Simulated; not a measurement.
# AlGa3As4: properties of a relaxed candidate

The task, for AlGa3As4: see whether it has a gap, which orbitals make up the states near it and how charge is shared, tighten the relaxation and test it by its phonons.

Program: an electronic-structure code. Level of theory: DFT PBE, scalar-relativistic, plane waves, PAW. These are calculated values, not measurements.

## 1. The system as given

It takes space group P-4m2 (No. 115, tetragonal). The conventional cell has a = 4.061 Å, b = 4.061 Å, c = 11.476 Å, α = 90.00°, β = 90.00°, γ = 90.00°. Around Al (site symmetry -4m2) lie 4 As at 2.48 Å. Around Ga (site symmetry 2mm) lie 4 As at 2.49 Å. Ga (site symmetry -4m2) is surrounded by 4 As at 2.49 Å. As (site symmetry 2mm) is surrounded by 2 Al at 2.48 Å and 2 Ga at 2.49 Å. As (site symmetry 2mm) is surrounded by 4 Ga at 2.49 Å.

As a file:

```
CELL_PARAMETERS angstrom
4.06098 0.00000 0.00000
0.00000 4.06098 0.00000
0.00000 0.00000 11.47567
ATOMIC_POSITIONS crystal
Al 0.00000 0.00000 0.00000
Ga 0.50000 0.50000 0.24975
Ga 0.00000 0.00000 0.50000
Ga 0.50000 0.50000 0.75025
As 0.50000 0.00000 0.12410
As 0.00000 0.50000 0.37489
As 0.50000 0.00000 0.62511
As 0.00000 0.50000 0.87590
```

The cell was relaxed beforehand at this level, from a generated guess; it is a trial structure. At a tolerance of 0.02 Å it has space group P-4m2 (No. 115); it has 23.66 Å³/atom, an uncorrected energy of -0.38 eV/atom over the elements.

## 2. Static run: bands, density of states and charges

Contents of input.yaml:

```yaml
crystal:
  lattice:
    - [4.0609788, 0.0, 0.0]
    - [0.0, 4.0609788, 0.0]
    - [0.0, 0.0, 11.4756666]
  atoms:
    - { symbol: Al, position: [0.0, 0.0, 0.0] }
    - { symbol: Ga, position: [0.5, 0.5, 0.249749] }
    - { symbol: Ga, position: [0.0, 0.0, 0.5] }
    - { symbol: Ga, position: [0.5, 0.5, 0.750251] }
    - { symbol: As, position: [0.5, 0.0, 0.1241] }
    - { symbol: As, position: [0.0, 0.5, 0.374895] }
    - { symbol: As, position: [0.5, 0.0, 0.625105] }
    - { symbol: As, position: [0.0, 0.5, 0.8759] }
basis:
  ecutwfc: 420
kpoints:
  mp_grid: { grid: [10, 10, 4] }
  band_path:
    path:
      - [[0.0, 0.0, 0.0], [0.0, 0.5, 0.0], [0.5, 0.5, 0.0], [0.0, 0.0, 0.0], [0.0, 0.0, 0.5], [0.0, 0.5, 0.5], [0.5, 0.5, 0.5], [0.0, 0.0, 0.5]]
      - [[0.0, 0.5, 0.0], [0.0, 0.5, 0.5]]
      - [[0.5, 0.5, 0.0], [0.5, 0.5, 0.5]]
    npoints: 14
hamiltonian:
  xc: pbe
scf:
  occupations: { method: gaussian, width: 0.02 }
  n_extra_bands: 20
output:
  forces: true
  stress: true
  eigenvalues: true
  populations: true
  dos: { projected: true, de: 0.02, nscf_kmesh: { grid: [15, 15, 6] } }
  bader: true
  write_density: true
  write_potential: true
  elf: true
  volumetric_format: npy
```

Launch:

```bash
$ dft run input.yaml --threads 4 --pin off --max-ram 8192MiB --backend cpu --events-out ev --progress --plain --runs-dir out
```

Standard output:

```text
Warning: RAYON_NUM_THREADS=4 ignored (pool sized by the plan → 4); use --threads N
scf.n_extra_bands = 20 over 51 filled bands (N_el = 102.0): the run solves 71 bands
Engine: dft, aarch64-unknown-linux-gnu
Pseudopotentials: kind: paw
Pseudopotential: Al, paw, valence charge 3, recommended cutoff 420 eV (normal), Al.paw
Pseudopotential: Ga, paw, valence charge 13, recommended cutoff 420 eV (normal), Ga.paw
Pseudopotential: As, paw, valence charge 15, recommended cutoff 420 eV (normal), As.paw
Functional definition: PBE
  parameter kappa = 0.804
  parameter beta = 0.06672455060314922
  exchange = pbe_x(kappa = kappa, mu = beta*pi^2/3)
  correlation = pbe_c(beta = beta)
Crystal: 8 atoms, lattice volume = 189.252 Å³
Basis set: ecut = 420 eV, 3679 PW (Γ), exchange–correlation on 60×60×160 points (8 copies of the dense FFT grid, shifted against one another)
Bands: 71, of which v1, the nominal top of the filled ones, is band 51 counted from 1 (50 counted from 0)
Symmetry: 8 space group operations
Space group: P-4m2 (ITA 115), of the structure as read, at distance tolerance 5.7e-5 Å
k-points: 63 of 400 (time reversal used)
Non-local potential: Al, projectors of the file, l = 0: 2, l = 1: 2, l = 2: 1
Non-local potential: Ga, projectors of the file, l = 0: 2, l = 1: 2, l = 2: 3, l = 3: 1
Non-local potential: As, projectors of the file, l = 0: 2, l = 1: 2, l = 2: 3, l = 3: 1
PAW form: soft (Blöchl's): semilocal exchange-correlation on the pseudo side does not see the compensation charge
PAW one-centre angular grid: Al, 110 points (default); XC on 64 Gauss nodes
PAW one-centre angular grid: Ga, 590 points (default); XC on 64 Gauss nodes
PAW one-centre angular grid: As, 590 points (default); XC on 64 Gauss nodes
Initial density: superposition of atomic densities (neutral atoms: chi_scale 0, normalization atom), corrected by the library's trained network
Initial wavefunctions: pseudopotential atomic-orbital guess
Functional: x = pbe(κ = 0.804, μ = 0.2195149727645171), c = pbe(β = 0.06672455060314922)
SCF iter   1: F=—  HF=-31314.186441 eV  |F-HF|=—  |Δ(HF+E_count)|=         —  Δρ=1.86e-3  dr2=1.21e-2  ethr=1.77e-3  ⟨swp⟩=6.0  Hψ=17146  notcnv=0  defer=95
preconditioner: auto → Resta (q_TF=auto, 2.461 Å⁻¹)  ε∞=2.9  [insulator: Δε(μ)=0.515 eV  Ē_g=15.340 eV  σ=0.020 eV  W_gap=1.00  n_scr=56 (ndim 8)  ℏωp=21.3 eV  f_vac=0.075  D(μ)=0.00/eV (n_scr^D=0)  ε∞_Penn≈2.9]
SCF iter   2: F=—  HF=-31314.181618 eV  |F-HF|=—  |Δ(HF+E_count)|=   4.82e-3  Δρ=9.90e-4  dr2=2.88e-3  ethr=1.18e-5  ⟨swp⟩=2.0  Hψ=7488  notcnv=0  defer=891
SCF iter   3: F=—  HF=-31314.181526 eV  |F-HF|=—  |Δ(HF+E_count)|=   9.23e-5  Δρ=5.26e-4  dr2=6.08e-4  ethr=2.82e-6  ⟨swp⟩=2.0  Hψ=5880  notcnv=0  defer=891
SCF iter   4: F=—  HF=-31314.181297 eV  |F-HF|=—  |Δ(HF+E_count)|=   2.29e-4  Δρ=1.91e-4  dr2=9.81e-5  ethr=5.96e-7  ⟨swp⟩=2.0  Hψ=5535  notcnv=0  defer=891
SCF iter   5: F=—  HF=-31314.181408 eV  |F-HF|=—  |Δ(HF+E_count)|=   1.11e-4  Δρ=7.23e-5  dr2=1.66e-5  ethr=9.62e-8  ⟨swp⟩=2.0  Hψ=6165  notcnv=0  defer=891
SCF iter   6: F=—  HF=-31314.181408 eV  |F-HF|=—  |Δ(HF+E_count)|=   9.90e-8  Δρ=3.00e-5  dr2=4.95e-6  ethr=1.63e-8  ⟨swp⟩=2.0  Hψ=6165  notcnv=0  defer=891
SCF iter   7: F=—  HF=-31314.181410 eV  |F-HF|=—  |Δ(HF+E_count)|=   1.78e-6  Δρ=8.11e-6  dr2=1.41e-7  ethr=4.85e-9  ⟨swp⟩=2.0  Hψ=5535  notcnv=0  defer=891
SCF iter   8: F=-31314.181410 eV  HF=-31314.181410 eV  |F-HF|=4.42e-9  |Δ(HF+E_count)|=   2.27e-7  Δρ=3.41e-6  dr2=2.52e-8  ethr=9.80e-11  ⟨swp⟩=14.0  Hψ=33541  notcnv=0
SCF 1 converged in 8 iterations: F = -31314.181410 eV  dr2 = 2.52e-8
NSCF: frozen V_eff on 129 k-points
NSCF: frozen V_eff on 144 k-points
SCF converged after 8 iterations
Free energy (F): -31314.181410 eV
Harris-Foulkes:  -31314.181410 eV  (|F-HF|=4.42e-9)
Internal energy: -31314.181410 eV  (E = F + TS)
E sigma→0 (E₀):  -31314.181410 eV
Fermi energy:    7.416416 eV
--- Per-component energies (eV) ---
  E_band       = -1263.707263
  E_kinetic    = 780.279584
  E_local      = -14874.093517  (includes V_loc(G=0)·N_el)
  E_nonlocal   = -1397.132657
  E_hartree    = 7528.636838
  E_xc         = -562.055508
  E_vxc        = -517.618112  (∫ρ·V_xc dr)
  E_paw        = -13776.541375  (= ΣΔE_a)
  E_vpaw       = -312.427602  (= ΣTr[D̂ρ^β])
  E_aug_tail   = -0.000324  (compensation charges beyond the density's cutoff)
  E_ewald      = -9013.274452
  E_smearing   = -0.000000  (= −TS)
  E_closure    = -0.000000  (closes the sum)
  Σ components = -31314.181410   (vs F -31314.181410, Δ=0.00e0)
--- Forces (eV/Å), atoms counted from 1 ---
  atom   1  Al     0.00000000     0.00000000     0.00000000
  atom   2  Ga     0.00000000     0.00000000    -0.00066106
  atom   3  Ga     0.00000000     0.00000000     0.00000000
  atom   4  Ga     0.00000000     0.00000000     0.00066106
  atom   5  As    -0.00000000     0.00000000    -0.00125828
  atom   6  As    -0.00000000     0.00000000     0.00030378
  atom   7  As     0.00000000     0.00000000    -0.00030378
  atom   8  As    -0.00000000     0.00000000     0.00125828
  max |Σ_I F_I| component: 7.16e-18 eV/Å
--- Stress (GPa, compression-positive) ---
       -0.001427       0.000000      -0.000000
        0.000000      -0.001427       0.000000
       -0.000000       0.000000       0.004200
  P = ⅓ Tr σ = 0.0004 GPa (0.004 kbar)
--- Band table (eV; the first three rows and the last of 63) ---
  k-point 0: bands = ["-27.8304", "-27.8301", "-27.8294", "-27.8294", "-27.8286", "-27.8286", "-27.8218", "-27.8216", "-27.8216", "-27.8212", "-27.6927", "-27.6927", "-27.6920", "-27.6919", "-27.6711", "-27.6707", "-27.6675", "-27.6675", "-27.6611", "-27.6611", "-7.5369", "-7.5132", "-7.4684", "-7.4500", "-7.4500", "-7.4415", "-7.4415", "-7.4163", "-7.4163", "-7.4078", "-7.4039", "-7.3896", "-7.3888", "-7.3852", "-7.3720", "-5.0697", "-4.2883", "-4.1538", "-2.8749", "0.8602", "3.1094", "3.5394", "4.7429", "4.7429", "5.5973", "5.5973", "5.6932", "5.6932", "7.1364", "7.1545", "7.1545", "7.6778", "8.6911", "8.9684", "9.2118", "9.4745", "10.4252", "10.4656", "11.0022", "11.0027", "11.0027", "13.5327", "13.5327", "13.7851", "13.7851", "14.3143", "14.4645", "14.9483", "16.4946", "16.9048", "17.0376"]
  k-point 1: bands = ["-27.8304", "-27.8301", "-27.8294", "-27.8294", "-27.8286", "-27.8286", "-27.8218", "-27.8216", "-27.8216", "-27.8212", "-27.6927", "-27.6927", "-27.6920", "-27.6919", "-27.6711", "-27.6707", "-27.6675", "-27.6675", "-27.6611", "-27.6611", "-7.5373", "-7.5123", "-7.4690", "-7.4501", "-7.4501", "-7.4414", "-7.4414", "-7.4163", "-7.4163", "-7.4076", "-7.4041", "-7.3896", "-7.3888", "-7.3852", "-7.3720", "-5.0187", "-4.5707", "-3.8066", "-3.0207", "1.0648", "2.4357", "4.2854", "4.8014", "4.8014", "5.2628", "5.2628", "6.0976", "6.0976", "6.3282", "6.9881", "6.9881", "8.4109", "8.7286", "9.0038", "9.1303", "9.7752", "10.0533", "10.3933", "10.8104", "11.2434", "11.2434", "12.7066", "12.7066", "14.3034", "14.6640", "14.6640", "15.0704", "15.3580", "16.1806", "16.5073", "16.5943"]
  k-point 2: bands = ["-27.8304", "-27.8301", "-27.8294", "-27.8294", "-27.8286", "-27.8286", "-27.8218", "-27.8216", "-27.8216", "-27.8212", "-27.6927", "-27.6927", "-27.6920", "-27.6919", "-27.6711", "-27.6707", "-27.6675", "-27.6675", "-27.6611", "-27.6611", "-7.5377", "-7.5114", "-7.4695", "-7.4501", "-7.4501", "-7.4413", "-7.4413", "-7.4164", "-7.4164", "-7.4074", "-7.4044", "-7.3896", "-7.3888", "-7.3851", "-7.3720", "-4.9166", "-4.7705", "-3.4286", "-3.3296", "1.4499", "1.8560", "4.9521", "4.9521", "5.0037", "5.0037", "5.0826", "5.4962", "6.5018", "6.5018", "6.6560", "6.6560", "8.6234", "8.8304", "9.2766", "9.4443", "9.5532", "9.8892", "10.3748", "10.3952", "11.7860", "11.7860", "11.9530", "11.9530", "14.9333", "15.0690", "15.5478", "15.5478", "15.8056", "15.8056", "15.9904", "16.0954"]
  k-point 62: bands = ["-27.8299", "-27.8298", "-27.8290", "-27.8286", "-27.8285", "-27.8285", "-27.8220", "-27.8220", "-27.8210", "-27.8210", "-27.6935", "-27.6926", "-27.6906", "-27.6906", "-27.6714", "-27.6714", "-27.6685", "-27.6672", "-27.6600", "-27.6600", "-7.5442", "-7.5442", "-7.4899", "-7.4899", "-7.4212", "-7.4199", "-7.4187", "-7.4187", "-7.4115", "-7.4097", "-7.4001", "-7.3996", "-7.3916", "-7.3813", "-7.3722", "-2.8914", "-2.8914", "-2.8201", "-2.8201", "0.7295", "0.7414", "0.7497", "1.6996", "4.2277", "4.3176", "4.3199", "4.3325", "4.4001", "4.4001", "4.4252", "4.4252", "9.6031", "9.6031", "9.7004", "9.8639", "9.8639", "9.9757", "9.9890", "10.4977", "14.9646", "14.9646", "15.1697", "15.1985", "15.1985", "15.3644", "15.4982", "15.5725", "17.0728", "17.8920", "17.9087", "17.9567"]
--- Löwdin populations: 8 sites ---
  site symbol       q [e]
     0     Al      2.6247
     1     Ga     12.9358
     2     Ga     12.9432
     3     Ga     12.9358
     4     As     15.1791
     5     As     15.0152
     6     As     15.0152
     7     As     15.1791
  spilling = 0.001686 (of n_electrons = 102.000000)
--- Bader charges: 8 sites ---
  site symbol  charge [e]  shift [e]
     0     Al      1.9391     0.0013
     1     Ga      0.6801     0.0000
     2     Ga      0.6746     0.0000
     3     Ga      0.6801     0.0000
     4     As     -1.3135     0.0006
     5     As     -0.6735     0.0000
     6     As     -0.6735     0.0000
     7     As     -1.3135     0.0006
  estimated error of the sums over rays = 3.7e-4 e
```

Run time: 1.9 min. Hardware: 4 threads of Arm Neoverse V2, shared host; peak memory 1.5 GiB.

By site:

```csv
atom,Löwdin electrons,Bader charge (e),Bader volume (Å³)
Al1,2.62,+1.94,8.6
Ga2,12.94,+0.68,17.9
Ga3,12.94,+0.67,17.9
Ga4,12.94,+0.68,17.9
As5,15.18,-1.31,34.1
As6,15.02,-0.67,29.4
As7,15.02,-0.67,29.4
As8,15.18,-1.31,34.1
```

The Löwdin counts miss 0.17 of the 102 electrons, which the atomic orbitals do not span, so they are no charges.

bands.tsv at the labelled points (eV, zero at the valence-band top; the bands nearest the gap):

```tsv
point	band 48	band 49	band 50	band 51	band 52	band 53	band 54	band 55
Γ	-1.46	-0.02	0.00	0.00	0.52	1.54	1.81	2.06
X	-1.02	-0.99	-0.98	-0.97	0.92	1.34	2.73	2.93
M	-2.41	-2.40	-2.40	-2.40	1.54	1.54	1.58	2.05
Γ	-1.46	-0.02	0.00	0.00	0.52	1.54	1.81	2.06
Z	-0.65	-0.65	-0.50	-0.50	1.47	1.68	2.12	2.29
R	-1.14	-1.03	-1.00	-1.00	1.99	2.05	2.08	2.64
A	-2.75	-2.75	-2.73	-2.73	2.45	2.45	2.55	2.71
Z	-0.65	-0.65	-0.50	-0.50	1.47	1.68	2.12	2.29
X	-1.02	-0.99	-0.98	-0.97	0.92	1.34	2.73	2.93
R	-1.14	-1.03	-1.00	-1.00	1.99	2.05	2.08	2.64
M	-2.41	-2.40	-2.40	-2.40	1.54	1.54	1.58	2.05
A	-2.75	-2.75	-2.73	-2.73	2.45	2.45	2.55	2.71
```

Highest filled and lowest empty level along the path:

```
distance (1/Å)  highest filled (eV)  lowest empty (eV)
          0.00                 0.00               0.52
          0.22                -0.07               1.65
          0.44                -0.32               1.92
          0.66                -0.78               1.08
          0.88                -1.04               1.30
          1.11                -1.54               2.62
          1.33                -2.34               1.84
          1.55                -2.40               1.54
          1.86                -1.88               1.64
          2.17                -0.95               2.33
          2.48                -0.22               1.48
          2.68                -0.01               0.65
          2.76                -0.12               1.15
          2.84                -0.32               1.43
          2.92                -0.50               1.47
          3.14                -0.44               1.73
          3.36                -0.56               1.35
          3.58                -0.80               1.72
          3.80                -1.18               2.19
          4.02                -1.70               2.24
          4.24                -2.18               2.05
          4.46                -2.73               2.45
          4.77                -1.96               2.04
          5.09                -0.80               2.79
          5.40                -0.27               1.83
          5.58                -0.97               0.93
          5.65                -0.98               1.15
          5.73                -0.99               1.52
          5.81                -1.00               1.93
          5.87                -2.41               1.56
          5.95                -2.48               1.74
          6.03                -2.60               2.09
          6.10                -2.73               2.45
```

Counts of states by energy window (eV from the valence-band top), total and by projection:

| from | to | total | Al 3p | Ga 4s | Ga 4p | As 4s | As 4p |
| --- | --- | --- | --- | --- | --- | --- | --- |
| -6 | -5 | 3.15 | 0.06 | 0.91 | 0.20 | 0.21 | 1.43 |
| -5 | -4 | 1.42 | 0.04 | 0.24 | 0.09 | 0.17 | 0.68 |
| -4 | -3 | 3.03 | 0.23 | 0.15 | 0.71 | 0.11 | 1.73 |
| -3 | -2 | 5.76 | 0.45 | 0.16 | 1.39 | 0.10 | 3.54 |
| -2 | -1 | 6.04 | 0.39 | 0.08 | 1.29 | 0.05 | 4.13 |
| -1 | 0 | 2.18 | 0.09 | 0.02 | 0.37 | 0.01 | 1.66 |
| 0 | 1 | 0.01 | 0.00 | 0.00 | 0.00 | 0.00 | 0.00 |
| 1 | 2 | 1.34 | 0.12 | 0.31 | 0.30 | 0.21 | 0.29 |
| 2 | 3 | 5.58 | 0.50 | 1.02 | 1.23 | 0.58 | 1.51 |
| 3 | 4 | 3.70 | 0.38 | 0.33 | 1.08 | 0.33 | 0.88 |
| 4 | 5 | 5.98 | 0.78 | 0.21 | 2.40 | 0.22 | 1.31 |
| 5 | 6 | 5.99 | 0.69 | 0.16 | 2.09 | 0.14 | 1.39 |

A further 80 or so states lie below the table's range.

Density in a lattice plane of the grid's cell (edges 4.06 and 11.48 Å, at 0.000 of the third edge), which holds Al and Ga and As.

Values in e/Å³, 12 rows by 6 columns:
```
 0.17  0.12  0.04  0.02  0.04  0.12
 0.05  0.04  0.02  0.02  0.02  0.04
 0.02  0.03  0.09  0.17  0.09  0.03
 0.04  0.13  0.82  7.45  0.82  0.13
 0.40  0.37  0.94  7.00  0.94  0.37
52.38  1.52  0.21  0.15  0.21  1.52
 0.40  0.18  0.04  0.02  0.04  0.18
 0.04  0.04  0.02  0.02  0.02  0.04
 0.02  0.03  0.09  0.17  0.09  0.03
 0.05  0.14  0.80  6.99  0.80  0.14
 0.17  0.33  0.99  7.49  0.99  0.33
 0.06  0.16  0.19  0.16  0.19  0.16
```
Columns run along the first of these edges and rows up along the second, over one cell in 6 and 12 even steps from the bottom left corner. Atoms in the plane (fractional): Al at (0.00, 0.00), Ga at (0.00, 0.50), As at (0.50, 0.12), As at (0.50, 0.63).

ELF in the same plane.

Ten even steps from ' ' (0.01) to '@' (0.91):
```
  ..::......::..
==--..      ..--
....          ..
                
    ..==++==..  
  ..++******++..
..==**++::++**==
::++%%++..++%%++
..::**######**::
==  --++++++--  
..::::..  ..::::
::::..      ..::
..              
                
    ..==++==..  
  ..++******++..
..==##++::++##==
==%%%%++..++%%%%
  ##@@%%##%%@@##
--  ####**####  
```
Columns run along the first of these edges and rows up along the second, over one cell in 8 and 20 even steps from the bottom left corner. Atoms in the plane (fractional): Al at (0.00, 0.00), Ga at (0.00, 0.50), As at (0.50, 0.12), As at (0.50, 0.63).

Both are smooth fields of the valence electrons: close to the nuclei they are not physical.

Outside the cores ELF peaks at 0.92 on the Al–As line, 1.1 Å from Al; 0.78 on the As–Ga line, 1.1 Å from As.

## 3. The same system, input altered

Contents of input.yaml:

```yaml
crystal:
  lattice:
    - [4.0609788, 0.0, 0.0]
    - [0.0, 4.0609788, 0.0]
    - [0.0, 0.0, 11.4756666]
  atoms:
    - { symbol: Al, position: [0.0, 0.0, 0.0] }
    - { symbol: Ga, position: [0.5, 0.5, 0.249749] }
    - { symbol: Ga, position: [0.0, 0.0, 0.5] }
    - { symbol: Ga, position: [0.5, 0.5, 0.750251] }
    - { symbol: As, position: [0.5, 0.0, 0.1241] }
    - { symbol: As, position: [0.0, 0.5, 0.374895] }
    - { symbol: As, position: [0.5, 0.0, 0.625105] }
    - { symbol: As, position: [0.0, 0.5, 0.8759] }
basis:
  ecutwfc: 420
kpoints:
  mp_grid: { grid: [8, 8, 3] }
hamiltonian:
  xc: pbe
scf:
  occupations: { method: gaussian, width: 0.02 }
  initial_density: { chi_scale: 0.1 }
  convergence: { dr2_threshold: 0.0001 }
output:
  forces: true
  eigenvalues: true
  stress: true
```

Launch:

```bash
$ dft run input.yaml --threads 4 --pin off --max-ram 8192MiB --backend cpu --events-out ev --progress --plain --runs-dir out
```

Standard output, shortened:

```text
Warning: scf.convergence.dr2_threshold = 1e-4 eV is looser than this run's default, which is 1e-7 eV or tighter. The error in the forces grows as the threshold's square root, so leave the key out unless less accurate forces are enough
Warning: output.stress: scf.convergence.dr2_threshold = 1e-4 eV is looser than the 8e-10 eV advised for a printed stress (1e-10 eV for each atom of the cell: 8). What an SCF threshold leaves in a stress goes as its square root, and in the free energy as the threshold itself, and one [...]
Warning: RAYON_NUM_THREADS=4 ignored (pool sized by the plan → 4); use --threads N
[...]
[... 5 set-up lines as earlier in the session ...]
[...]
Crystal: 8 atoms, lattice volume = 189.252 Å³
Basis set: ecut = 420 eV, 3679 PW (Γ), exchange–correlation on 60×60×160 points (8 copies of the dense FFT grid, shifted against one another)
[...]
k-points: 30 of 192 (time reversal used)
[...]
SCF iter   1: F=—  HF=-31314.488671 eV  |F-HF|=—  |Δ(HF+E_count)|=         —  Δρ=3.76e-2  dr2=1.85e0  ethr=3.10e-3  ⟨swp⟩=6.1  Hψ=6587  notcnv=0  defer=1
[...]
SCF iter   7: F=-31314.176710 eV  HF=-31314.176706 eV  |F-HF|=4.68e-6  |Δ(HF+E_count)|=   9.89e-5  Δρ=6.20e-5  dr2=6.07e-6  ethr=6.00e-8  ⟨swp⟩=8.9  Hψ=7629  notcnv=0
[...]
SCF converged after 7 iterations
Free energy (F): -31314.176710 eV
[...]
E sigma→0 (E₀):  -31314.176710 eV
Fermi energy:    7.416435 eV
[...]
--- Forces (eV/Å), atoms counted from 1 ---
  atom   1  Al     0.00000000     0.00000000     0.00000000
  atom   2  Ga     0.00000000     0.00000000    -0.00030358
  atom   3  Ga     0.00000000     0.00000000     0.00000000
  atom   4  Ga     0.00000000     0.00000000     0.00030358
  atom   5  As    -0.00000000     0.00000000    -0.00148216
  atom   6  As    -0.00000000     0.00000000     0.00011750
  atom   7  As     0.00000000     0.00000000    -0.00011750
  atom   8  As    -0.00000000     0.00000000     0.00148216
[...]
--- Stress (GPa, compression-positive) ---
        0.002190       0.000000      -0.000000
        0.000000       0.002190       0.000000
       -0.000000       0.000000      -0.022109
  P = ⅓ Tr σ = -0.0059 GPa (-0.059 kbar)
--- Band table (eV; the first three rows and the last of 30) ---
[...]
```

It took 8 s on 4 threads of Arm Neoverse V2, shared host; peak memory 0.65 GiB.

## 4. A look at that input

The run converged and reported no error, with warnings (force scf threshold loose, published levels not confirmed, stress scf threshold loose). Its log warns: «scf.convergence.dr2_threshold = 1e-4 eV is looser than this run's default, which is 1e-7 eV or tighter. The error in the forces grows as the threshold's square root ...»

Look at the input: scf.convergence.dr2_threshold is 0.0001. The threshold is looser than the default, so the loop may stop short of self-consistency.

To undo it: delete scf.convergence.dr2_threshold (the default then holds).

```csv
run,ending,energy change,pressure (GPa),gap (eV),force (eV/Å),cycles,time
step 2,converged,0,0.0,0.52,0.00,8,1.9 min
altered,converged,+0.6 meV/atom,0.0,0.52,0.00,7,8 s
```

Changing the k-point mesh, start and convergence setting moves the energy by +0.6 meV/atom. Sampling errors of the energy have no fixed sign.

(Continued in part 2 of 2.)
